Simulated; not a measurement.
# PbTe: the cell at several levels of theory, part 3 of 4

The system is PbTe (GeS-type puckered monolayer), a generated structure that needn't be the ground state.

Plane waves. The steps go on from the part before.

### Step 4. Relaxation with PBEsol

The cell of step 2 is the starting point.

input.yaml

```yaml
crystal:
  lattice:
    - [4.6522833018, 0.0, 0.0]
    - [0.0, 4.6476229396, 0.0]
    - [0.0, 0.0, 29.5429140992]
  atoms:
    - { symbol: Pb, position: [0.0501904556, 0.0, 0.3673929432] }
    - { symbol: Te, position: [0.5498095444, 0.5, 0.378046785] }
    - { symbol: Pb, position: [0.5501904556, 0.5, 0.2757392791] }
    - { symbol: Te, position: [0.0498095444, 0.0, 0.2650854374] }
  periodic: [true, true, false]
kpoints:
  mp_grid: { grid: [6, 6, 1] }
hamiltonian:
  xc: pbesol
scf:
  occupations: { method: fermi_dirac, width: 0.02 }
relax:
  f_tol: 0.005
  cell: {}
```

Output:

```text
Engine: dft, x86_64-unknown-linux-gnu
Pseudopotentials: kind: paw
Pseudopotential: Pb, paw, valence charge 14, recommended cutoff 420 eV (normal), Pb.paw
Pseudopotential: Te, paw, valence charge 16, recommended cutoff 420 eV (normal), Te.paw
Functional definition: PBEsol
  exchange = pbesol_x
  correlation = pbesol_c
Crystal: 4 atoms, lattice volume = 638.779 Å³
Basis set: ecut = 420 eV, 12427 PW (Γ), exchange–correlation on 64×64×400 points (8 copies of the dense FFT grid, shifted against one another)
Bands: 36, of which v1, the nominal top of the filled ones, is band 30 counted from 1 (29 counted from 0)
Symmetry: 4 space group operations
Space group: Pmn21 (ITA 31), of the structure as read, at distance tolerance 8.6e-5 Å
k-points: 16 of 36 (time reversal used)
Non-local potential: Pb, projectors of the file, l = 0: 2, l = 1: 2, l = 2: 2, l = 3: 2
Non-local potential: Te, projectors of the file, l = 0: 2, l = 1: 2, l = 2: 2, l = 3: 2
PAW form: soft (Blöchl's): semilocal exchange-correlation on the pseudo side does not see the compensation charge
PAW frozen core: Pb, regenerated for the run's functional, and the local potential with it (the file was generated under x = pbe(κ = 0.804, μ = 0.2195149727645171), c = pbe(β = 0.06672455060314922))
PAW frozen core: Te, regenerated for the run's functional, and the local potential with it (the file was generated under x = pbe(κ = 0.804, μ = 0.2195149727645171), c = pbe(β = 0.06672455060314922))
PAW one-centre angular grid: Pb, 590 points (default); XC on 64 Gauss nodes
PAW one-centre angular grid: Te, 590 points (default); XC on 64 Gauss nodes
Initial density: superposition of atomic densities (neutral atoms: chi_scale 0, normalization atom), corrected by the library's trained network
Initial wavefunctions: pseudopotential atomic-orbital guess
Functional: x = pbesol(κ = 0.804, μ = 0.12345679012345678), c = pbesol(β = 0.046)
SCF iter   1: F=—  HF=-37313.856645 eV  |F-HF|=—  |Δ(HF+E_count)|=         —  Δρ=1.04e-3  dr2=2.05e-2  ethr=1.77e-3  ⟨swp⟩=15.1  Hψ=3631  notcnv=0  defer=1
preconditioner: auto → Resta (q_TF=auto, 1.839 Å⁻¹)  ε∞=1.5  [insulator: Δε(μ)=1.516 eV  Ē_g=13.597 eV  σ=0.020 eV  W_gap=1.00  n_scr=60 (ndim 8)  ℏωp=9.3 eV  f_vac=0.744  D(μ)=0.00/eV (n_scr^D=0)  ε∞_Penn≈1.5  vacuum switching on, ρ_ref=1.3e-2 e/Å³]
SCF iter   2: F=—  HF=-37313.850911 eV  |F-HF|=—  |Δ(HF+E_count)|=   5.73e-3  Δρ=5.74e-4  dr2=2.42e-3  ethr=3.41e-5  ⟨swp⟩=4.7  Hψ=1602  notcnv=0  defer=28
SCF iter   3: F=—  HF=-37313.851055 eV  |F-HF|=—  |Δ(HF+E_count)|=   1.44e-4  Δρ=2.21e-4  dr2=5.64e-4  ethr=4.04e-6  ⟨swp⟩=3.6  Hψ=1422  notcnv=0  defer=28
SCF iter   4: F=—  HF=-37313.851313 eV  |F-HF|=—  |Δ(HF+E_count)|=   2.58e-4  Δρ=5.97e-5  dr2=4.45e-5  ethr=9.40e-7  ⟨swp⟩=3.4  Hψ=1129  notcnv=0  defer=28
SCF iter   5: F=—  HF=-37313.851534 eV  |F-HF|=—  |Δ(HF+E_count)|=   2.20e-4  Δρ=3.32e-5  dr2=2.18e-5  ethr=7.42e-8  ⟨swp⟩=3.0  Hψ=1212  notcnv=0  defer=28
SCF iter   6: F=—  HF=-37313.851529 eV  |F-HF|=—  |Δ(HF+E_count)|=   4.82e-6  Δρ=1.04e-5  dr2=2.20e-6  ethr=3.63e-8  ⟨swp⟩=3.4  Hψ=1159  notcnv=0  defer=28
SCF iter   7: F=—  HF=-37313.851529 eV  |F-HF|=—  |Δ(HF+E_count)|=   3.43e-7  Δρ=2.39e-6  dr2=1.00e-7  ethr=3.66e-9  ⟨swp⟩=3.6  Hψ=1173  notcnv=0  defer=28
SCF iter   8: F=-37313.851529 eV  HF=-37313.851529 eV  |F-HF|=4.65e-9  |Δ(HF+E_count)|=   2.14e-8  Δρ=4.33e-7  dr2=1.39e-9  ethr=1.67e-10  ⟨swp⟩=6.9  Hψ=2451  notcnv=0
SCF 1 converged in 8 iterations: F = -37313.851529 eV  dr2 = 1.39e-9
relax step   1: F+E_penalty+E_count = -37313.85152856 eV  Δ(F+E_penalty+E_count) = +0.000e0 eV  max|allowed force component| = 1.932e-1 eV/Å  Δτ_max = 0.0000 Å  P = -1.487 N/m  Ω = 638.779 Å³  fix = [c, alpha, beta]  reactions: c -0.000 N/m  (8 SCF iters, dr2 threshold 1.00e-7 eV, accepted)
Crystal: 4 atoms, lattice volume = 619.160 Å³
Basis set: ecut = 420 eV, 12115 PW (Γ), exchange–correlation on 64×64×400 points (8 copies of the dense FFT grid, shifted against one another)
Initial density: handed on by an earlier stage of this run
Initial wavefunctions: those handed on with the density
iter 1 solved again at ethr=1.12e-5 eV; its pass at ethr=3.10e-3 eV (dr2=6.74e-3 eV) is discarded
SCF iter   1: F=—  HF=-37313.889945 eV  |F-HF|=—  |Δ(HF+E_count)|=         —  Δρ=7.00e-4  dr2=6.43e-3  ethr=1.12e-5  ⟨swp⟩=4.5  Hψ=4090  notcnv=0
preconditioner: auto → Resta (q_TF=auto, 1.849 Å⁻¹)  ε∞=1.5  [insulator: Δε(μ)=1.519 eV  Ē_g=13.759 eV  σ=0.020 eV  W_gap=1.00  n_scr=60 (ndim 8)  ℏωp=9.4 eV  f_vac=0.749  D(μ)=0.00/eV (n_scr^D=0)  ε∞_Penn≈1.5  vacuum switching on, ρ_ref=1.4e-2 e/Å³]
SCF iter   2: F=—  HF=-37313.888691 eV  |F-HF|=—  |Δ(HF+E_count)|=   1.25e-3  Δρ=3.17e-4  dr2=7.68e-4  ethr=1.07e-5  ⟨swp⟩=3.2  Hψ=913  notcnv=0
SCF iter   3: F=—  HF=-37313.888817 eV  |F-HF|=—  |Δ(HF+E_count)|=   1.25e-4  Δρ=1.65e-4  dr2=1.93e-4  ethr=1.28e-6  ⟨swp⟩=2.9  Hψ=984  notcnv=0
SCF iter   4: F=—  HF=-37313.888988 eV  |F-HF|=—  |Δ(HF+E_count)|=   1.72e-4  Δρ=4.76e-5  dr2=3.07e-5  ethr=3.22e-7  ⟨swp⟩=2.9  Hψ=944  notcnv=0
SCF iter   5: F=—  HF=-37313.888987 eV  |F-HF|=—  |Δ(HF+E_count)|=   1.44e-6  Δρ=1.38e-5  dr2=1.01e-6  ethr=5.12e-8  ⟨swp⟩=3.0  Hψ=990  notcnv=0
SCF iter   6: F=-37313.888987 eV  HF=-37313.888987 eV  |F-HF|=3.22e-8  |Δ(HF+E_count)|=   3.60e-7  Δρ=4.07e-6  dr2=8.30e-8  ethr=6.67e-10  ⟨swp⟩=7.2  Hψ=2629  notcnv=0
SCF 2 converged in 6 iterations: F = -37313.888987 eV  dr2 = 8.30e-8
relax step   2: F+E_penalty+E_count = -37313.88898718 eV  Δ(F+E_penalty+E_count) = -3.746e-2 eV  max|allowed force component| = 1.961e-1 eV/Å  Δτ_max = 0.0414 Å  P = -0.243 N/m  Ω = 619.160 Å³  energy of the carried Pulay correction = +5.747e-4 eV  fix = [c, alpha, beta]  reactions: c -0.000 N/m  (6 SCF iters, dr2 threshold 4.00e-7 eV, accepted)
Crystal: 4 atoms, lattice volume = 615.744 Å³
Basis set: ecut = 420 eV, 12027 PW (Γ), exchange–correlation on 64×64×400 points (8 copies of the dense FFT grid, shifted against one another)
iter 1 solved again at ethr=1.66e-6 eV; its pass at ethr=3.10e-3 eV (dr2=9.93e-4 eV) is discarded
SCF iter   1: F=—  HF=-37313.898715 eV  |F-HF|=—  |Δ(HF+E_count)|=         —  Δρ=3.61e-4  dr2=1.18e-3  ethr=1.66e-6  ⟨swp⟩=4.0  Hψ=3732  notcnv=0
preconditioner: auto → Resta (q_TF=auto, 1.851 Å⁻¹)  ε∞=1.5  [insulator: Δε(μ)=1.526 eV  Ē_g=13.721 eV  σ=0.020 eV  W_gap=1.00  n_scr=60 (ndim 8)  ℏωp=9.5 eV  f_vac=0.748  D(μ)=0.00/eV (n_scr^D=0)  ε∞_Penn≈1.5  vacuum switching on, ρ_ref=1.4e-2 e/Å³]
SCF iter   2: F=—  HF=-37313.898567 eV  |F-HF|=—  |Δ(HF+E_count)|=   1.48e-4  Δρ=1.60e-4  dr2=1.32e-4  ethr=1.66e-6  ⟨swp⟩=2.3  Hψ=907  notcnv=0
SCF iter   3: F=—  HF=-37313.898869 eV  |F-HF|=—  |Δ(HF+E_count)|=   3.02e-4  Δρ=5.84e-5  dr2=2.43e-5  ethr=2.20e-7  ⟨swp⟩=3.8  Hψ=1240  notcnv=0
SCF iter   4: F=—  HF=-37313.898870 eV  |F-HF|=—  |Δ(HF+E_count)|=   3.02e-7  Δρ=1.27e-5  dr2=2.81e-6  ethr=4.05e-8  ⟨swp⟩=3.4  Hψ=1013  notcnv=0
SCF iter   5: F=-37313.898869 eV  HF=-37313.898869 eV  |F-HF|=6.76e-8  |Δ(HF+E_count)|=   1.17e-7  Δρ=5.85e-6  dr2=3.15e-7  ethr=6.67e-10  ⟨swp⟩=7.9  Hψ=2868  notcnv=0
SCF 3 converged in 5 iterations: F = -37313.898869 eV  dr2 = 3.15e-7
relax step   3: F+E_penalty+E_count = -37313.89886941 eV  Δ(F+E_penalty+E_count) = -9.882e-3 eV  max|allowed force component| = 3.376e-2 eV/Å  Δτ_max = 0.0226 Å  P = -0.132 N/m  Ω = 615.744 Å³  energy of the carried Pulay correction = +6.779e-4 eV  fix = [c, alpha, beta]  reactions: c -0.000 N/m  (5 SCF iters, dr2 threshold 4.00e-7 eV, accepted)
Crystal: 4 atoms, lattice volume = 613.203 Å³
Basis set: ecut = 420 eV, 11955 PW (Γ), exchange–correlation on 64×64×400 points (8 copies of the dense FFT grid, shifted against one another)
iter 1 solved again at ethr=1.98e-7 eV; its pass at ethr=3.10e-3 eV (dr2=1.19e-4 eV) is discarded
SCF iter   1: F=—  HF=-37313.899273 eV  |F-HF|=—  |Δ(HF+E_count)|=         —  Δρ=1.22e-4  dr2=1.13e-4  ethr=1.98e-7  ⟨swp⟩=4.1  Hψ=3732  notcnv=0
preconditioner: auto → Resta (q_TF=auto, 1.852 Å⁻¹)  ε∞=1.5  [insulator: Δε(μ)=1.519 eV  Ē_g=13.732 eV  σ=0.020 eV  W_gap=1.00  n_scr=60 (ndim 8)  ℏωp=9.5 eV  f_vac=0.747  D(μ)=0.00/eV (n_scr^D=0)  ε∞_Penn≈1.5  vacuum switching on, ρ_ref=1.4e-2 e/Å³]
SCF iter   2: F=—  HF=-37313.899385 eV  |F-HF|=—  |Δ(HF+E_count)|=   1.12e-4  Δρ=5.76e-5  dr2=2.07e-5  ethr=1.89e-7  ⟨swp⟩=2.1  Hψ=666  notcnv=0
SCF iter   3: F=—  HF=-37313.899686 eV  |F-HF|=—  |Δ(HF+E_count)|=   3.01e-4  Δρ=2.21e-5  dr2=1.02e-5  ethr=3.46e-8  ⟨swp⟩=3.9  Hψ=1319  notcnv=0
SCF iter   4: F=—  HF=-37313.899684 eV  |F-HF|=—  |Δ(HF+E_count)|=   2.09e-6  Δρ=5.72e-6  dr2=1.51e-7  ethr=1.69e-8  ⟨swp⟩=3.4  Hψ=1128  notcnv=0
SCF iter   5: F=-37313.899684 eV  HF=-37313.899684 eV  |F-HF|=4.24e-9  |Δ(HF+E_count)|=   2.90e-8  Δρ=1.64e-6  dr2=1.45e-8  ethr=1.19e-10  ⟨swp⟩=7.4  Hψ=2652  notcnv=0
SCF 4 converged in 5 iterations: F = -37313.899684 eV  dr2 = 1.45e-8
relax step   4: F+E_penalty+E_count = -37313.89968397 eV  Δ(F+E_penalty+E_count) = -8.146e-4 eV  max|allowed force component| = 8.881e-3 eV/Å  Δτ_max = 0.0080 Å  P = -0.007 N/m  Ω = 613.203 Å³  energy of the carried Pulay correction = +7.553e-4 eV  fix = [c, alpha, beta]  reactions: c -0.000 N/m  (5 SCF iters, dr2 threshold 7.12e-8 eV, accepted)
Crystal: 4 atoms, lattice volume = 612.733 Å³
Basis set: ecut = 420 eV, 11947 PW (Γ), exchange–correlation on 64×64×400 points (8 copies of the dense FFT grid, shifted against one another)
iter 1 solved again at ethr=2.45e-7 eV; its pass at ethr=3.10e-3 eV (dr2=1.47e-4 eV) is discarded
SCF iter   1: F=—  HF=-37313.899386 eV  |F-HF|=—  |Δ(HF+E_count)|=         —  Δρ=1.28e-4  dr2=1.27e-4  ethr=2.45e-7  ⟨swp⟩=4.8  Hψ=3653  notcnv=0
preconditioner: auto → Resta (q_TF=auto, 1.852 Å⁻¹)  ε∞=1.5  [insulator: Δε(μ)=1.510 eV  Ē_g=13.729 eV  σ=0.020 eV  W_gap=1.00  n_scr=60 (ndim 8)  ℏωp=9.5 eV  f_vac=0.747  D(μ)=0.00/eV (n_scr^D=0)  ε∞_Penn≈1.5  vacuum switching on, ρ_ref=1.4e-2 e/Å³]
SCF iter   2: F=—  HF=-37313.899482 eV  |F-HF|=—  |Δ(HF+E_count)|=   9.69e-5  Δρ=7.02e-5  dr2=2.48e-5  ethr=2.11e-7  ⟨swp⟩=2.8  Hψ=954  notcnv=0
SCF iter   3: F=—  HF=-37313.899364 eV  |F-HF|=—  |Δ(HF+E_count)|=   1.18e-4  Δρ=3.33e-5  dr2=7.32e-6  ethr=4.14e-8  ⟨swp⟩=3.6  Hψ=1227  notcnv=0
SCF iter   4: F=—  HF=-37313.899808 eV  |F-HF|=—  |Δ(HF+E_count)|=   4.44e-4  Δρ=4.89e-6  dr2=1.24e-7  ethr=1.22e-8  ⟨swp⟩=2.8  Hψ=789  notcnv=0
SCF iter   5: F=—  HF=-37313.899808 eV  |F-HF|=—  |Δ(HF+E_count)|=   4.25e-8  Δρ=1.55e-6  dr2=1.39e-8  ethr=2.06e-10  ⟨swp⟩=3.5  Hψ=1272  notcnv=0
SCF iter   6: F=-37313.899808 eV  HF=-37313.899808 eV  |F-HF|=1.15e-9  |Δ(HF+E_count)|=   7.68e-9  Δρ=4.47e-7  dr2=1.07e-9  ethr=8.22e-12  ⟨swp⟩=7.1  Hψ=2527  notcnv=0
SCF 5 converged in 6 iterations: F = -37313.899808 eV  dr2 = 1.07e-9
relax step   5: F+E_penalty+E_count = -37313.89980783 eV  Δ(F+E_penalty+E_count) = -1.239e-4 eV  max|allowed force component| = 2.143e-3 eV/Å  Δτ_max = 0.0089 Å  P = -0.008 N/m  Ω = 612.733 Å³  energy of the carried Pulay correction = +7.696e-4 eV  fix = [c, alpha, beta]  reactions: c -0.000 N/m  (6 SCF iters, dr2 threshold 4.93e-9 eV, accepted)
Initial wavefunctions: pseudopotential atomic-orbital guess (no wavefunctions were taken with the density)
iter 1 solved again at ethr=2.06e-6 eV; its pass at ethr=3.10e-3 eV (dr2=1.24e-3 eV) is discarded
SCF iter   1: F=—  HF=-37313.898629 eV  |F-HF|=—  |Δ(HF+E_count)|=         —  Δρ=2.25e-5  dr2=5.59e-7  ethr=2.06e-6  ⟨swp⟩=5.2  Hψ=5763  notcnv=0
eigensolver tolerance schedule: the retry pair's looser diagonalisation over-reported the residual by 2211.15 of it (diagonalisation noise at an unbounded share of the residual, at the tolerance the schedule requests for it); recorded, not acted on — ethr = c·dr2/N_el stays at c = 1.0e-1
SCF iter   2: F=—  HF=-37313.899068 eV  |F-HF|=—  |Δ(HF+E_count)|=   4.39e-4  Δρ=1.07e-5  dr2=1.35e-7  ethr=9.32e-10  ⟨swp⟩=4.9  Hψ=1749  notcnv=0
SCF iter   3: F=—  HF=-37313.899068 eV  |F-HF|=—  |Δ(HF+E_count)|=   1.07e-7  Δρ=2.60e-6  dr2=6.37e-8  ethr=2.25e-10  ⟨swp⟩=4.0  Hψ=1224  notcnv=0
SCF iter   4: F=—  HF=-37313.899068 eV  |F-HF|=—  |Δ(HF+E_count)|=   8.92e-9  Δρ=9.61e-7  dr2=3.86e-9  ethr=1.06e-10  ⟨swp⟩=3.9  Hψ=1357  notcnv=0
SCF iter   5: F=—  HF=-37313.899068 eV  |F-HF|=—  |Δ(HF+E_count)|=  5.53e-10  Δρ=2.21e-7  dr2=8.10e-11  ethr=6.43e-12  ⟨swp⟩=2.6  Hψ=1007  notcnv=0
SCF iter   6: F=-37313.899068 eV  HF=-37313.899068 eV  |F-HF|=5.82e-11  |Δ(HF+E_count)|=  1.38e-10  Δρ=4.80e-8  dr2=1.22e-11  ethr=1.00e-12  ⟨swp⟩=13.8  Hψ=4217  notcnv=0
SCF 6 converged in 6 iterations: F = -37313.899068 eV  dr2 = 1.22e-11
relax step   6: F+E_penalty+E_count = -37313.89906808 eV  Δ(F+E_penalty+E_count) = +7.397e-4 eV  max|allowed force component| = 2.113e-3 eV/Å  Δτ_max = 0.0000 Å  P = -0.010 N/m  Ω = 612.733 Å³  fix = [c, alpha, beta]  reactions: c -0.000 N/m  stress off target by 1.08e-2 N/m on what of the cell is left free  SCF on the basis re-selected at this cell (its energy is not comparable with the rows above)  (6 SCF iters)
basis re-selected at this cell: Δ(F+E_penalty+E_count) = +7.397e-4 eV, ΔP = -0.002 N/m vs the last step (what re-selecting the basis moved, of the pressure what is left beyond the Pulay correction that the steps carried, after the strain that the cell walked since its last selection, with what the two solves' SCF thresholds leave and, on support functions, any second-order correction that the steps lacked; it is no measure of the basis error at this ecutwfc). This SCF's stress stands 1.08e-2 N/m from its target on what of the cell is left free (relax.cell.stress_2d_tol is 5.00e-2 N/m) and its largest allowed force component is 2.11e-3 eV/Å (relax.f_tol is 5.00e-3 eV/Å): within both
SCF converged after 6 iterations
Free energy (F): -37313.899068 eV
Harris-Foulkes:  -37313.899068 eV  (|F-HF|=5.82e-11)
Internal energy: -37313.899068 eV  (E = F + TS)
E sigma→0 (E₀):  -37313.899068 eV
Fermi energy:    -3.937631 eV
--- Per-component energies (eV) ---
  E_band       = -1420.306738
  E_kinetic    = 937.663205
  E_local      = -91896.990377  (includes V_loc(G=0)·N_el)
  E_nonlocal   = 88.493344
  E_hartree    = 45675.704691
  E_xc         = -684.847453
  E_vxc        = -473.578654  (∫ρ·V_xc dr)
  E_paw        = -29678.424431  (= ΣΔE_a)
  E_vpaw       = -1427.302900  (= ΣTr[D̂ρ^β])
  E_aug_tail   = -0.000295  (compensation charges beyond the density's cutoff)
  E_ewald      = 38243.628384
  E_core_change = 0.873864  (= ΣΔE_core)
  E_smearing   = -0.000000  (= −TS)
  E_closure    = -0.000000  (closes the sum)
  Σ components = -37313.899068   (vs F -37313.899068, Δ=0.00e0)
--- Forces (eV/Å), atoms counted from 1 ---
  atom   1  Pb    -0.00050190     0.00000000     0.00045458
  atom   2  Te     0.00050190     0.00000000    -0.00211319
  atom   3  Pb    -0.00050190     0.00000000    -0.00045458
  atom   4  Te     0.00050190     0.00000000     0.00211319
  max |Σ_I F_I| component: 4.27e-9 eV/Å
--- 2D stress c σ (N/m, compression-positive) ---
       -0.010837       0.000000       0.000000
        0.000000      -0.008258       0.000000
        0.000000       0.000000      -0.000000
  P = ½ c Tr σ = -0.0095 N/m
--- Band table (eV; the first three rows and the last of 16) ---
  k-point 0: bands = ["-40.5637", "-40.5636", "-40.5572", "-40.5570", "-40.5559", "-40.5559", "-40.5555", "-40.5555", "-40.5520", "-40.5519", "-21.2296", "-21.1573", "-21.1452", "-21.1447", "-21.1445", "-21.1445", "-21.1274", "-21.1228", "-21.1125", "-21.1125", "-16.3748", "-15.1217", "-11.6630", "-10.7361", "-7.4749", "-7.0479", "-7.0466", "-6.0192", "-6.0181", "-5.3895", "-2.5672", "-0.9518 (-0.9518°)", "-0.6231 (-0.6251°)", "-0.1672", "-0.1668", "-0.1055"]
  k-point 1: bands = ["-40.5637", "-40.5636", "-40.5572", "-40.5570", "-40.5559", "-40.5559", "-40.5555", "-40.5555", "-40.5519", "-40.5518", "-21.2212", "-21.1587", "-21.1509", "-21.1467", "-21.1458", "-21.1380", "-21.1259", "-21.1239", "-21.1152", "-21.1114", "-16.2181", "-15.0300", "-12.0643", "-11.1113", "-7.5037", "-6.8207", "-6.7064", "-5.8250", "-5.5326", "-5.4509", "-2.7388", "-1.3439 (-1.3439°)", "-1.1416 (-1.1415°)", "-0.7757", "-0.6650", "-0.5282"]
  k-point 2: bands = ["-40.5635", "-40.5635", "-40.5572", "-40.5571", "-40.5559", "-40.5558", "-40.5557", "-40.5556", "-40.5516", "-40.5516", "-21.2015", "-21.1658", "-21.1600", "-21.1550", "-21.1440", "-21.1295", "-21.1262", "-21.1220", "-21.1154", "-21.1122", "-15.7764", "-14.9028", "-12.7148", "-11.9475", "-7.2117", "-6.1860", "-6.0804", "-5.6444", "-5.3726", "-4.6938", "-2.9162", "-2.8945", "-2.5705", "-1.8899", "-1.7026", "-1.3845"]
  k-point 15: bands = ["-40.5633", "-40.5633", "-40.5574", "-40.5574", "-40.5561", "-40.5561", "-40.5555", "-40.5555", "-40.5509", "-40.5509", "-21.2111", "-21.2111", "-21.1553", "-21.1553", "-21.1434", "-21.1434", "-21.1127", "-21.1127", "-21.1035", "-21.1035", "-14.7682", "-14.7682", "-12.0760", "-12.0760", "-8.7698", "-8.7698", "-7.5761", "-7.5761", "-6.0952", "-6.0952", "-1.4925", "-1.4925", "-0.7990", "-0.7990", "1.2721", "1.2721"]
  ° read free of the cell's end (the report's vacuum.weakly_bound_levels)
--- Relaxed structure (5 steps of the walk, 5 accepted, 1 SCFs on fresh bases) ---
  F+E_penalty+E_count = -37313.89906808 eV   max|allowed force component| = 2.113e-3 eV/Å   (the final SCF, on the basis selected at the relaxed cell)
  cell:  # Å, volume = 612.7332 Å³
    - [4.554468959255209, 5.2097194618547425e-18, 3.7666936821780816e-81]
    - [5.204500695481843e-18, 4.553866990028713, 2.988298068646505e-96]
    - [2.3919245813669983e-80, 1.8995308847586307e-95, 29.5429140992]
  atoms:
    - { symbol: Pb, position: [0.05008177052152678, 6.018531076210112e-35, 0.3665629147422231] }
    - { symbol: Te, position: [0.5499182294784734, 0.5, 0.37793804401823367] }
    - { symbol: Pb, position: [0.5500817705215268, 0.5, 0.2765693076077769] }
    - { symbol: Te, position: [0.049918229478473235, -1.2037062152420224e-35, 0.2651941783317664] }
```

It took 28 s on 1 × NVIDIA H100 80GB HBM3 with 1 thread of AMD EPYC 7R13 (Zen 3), shared host; peak host memory 1.3 GiB.

The path of the relaxation:

```
step  energy change (meV/atom)  largest force (eV/Å)  area (Å²/atom)
   1                       0.0                0.1932           5.406
   2                      -9.4                0.1961           5.239
   3                     -11.8                0.0338           5.211
   4                     -12.0                0.0089           5.189
   5                     -12.1                0.0021           5.185
   6                     -11.9                0.0021           5.185
```

The table lists every geometry solved, with passes on a fresh basis, whose energies don't compare exactly with the rows above.

|  | before | after | change |
| --- | --- | --- | --- |
| a (Å) | 4.652 | 4.554 | -2.10 % |
| area (Å²/atom) | 5.406 | 5.185 | -4.08 % |
| shortest distance (Å) | 3.022 | 2.995 | -0.92 % |
| thickness (Å) | 3.337 | 3.331 | -0.006 Å |

(Continued in part 4 of 4.)
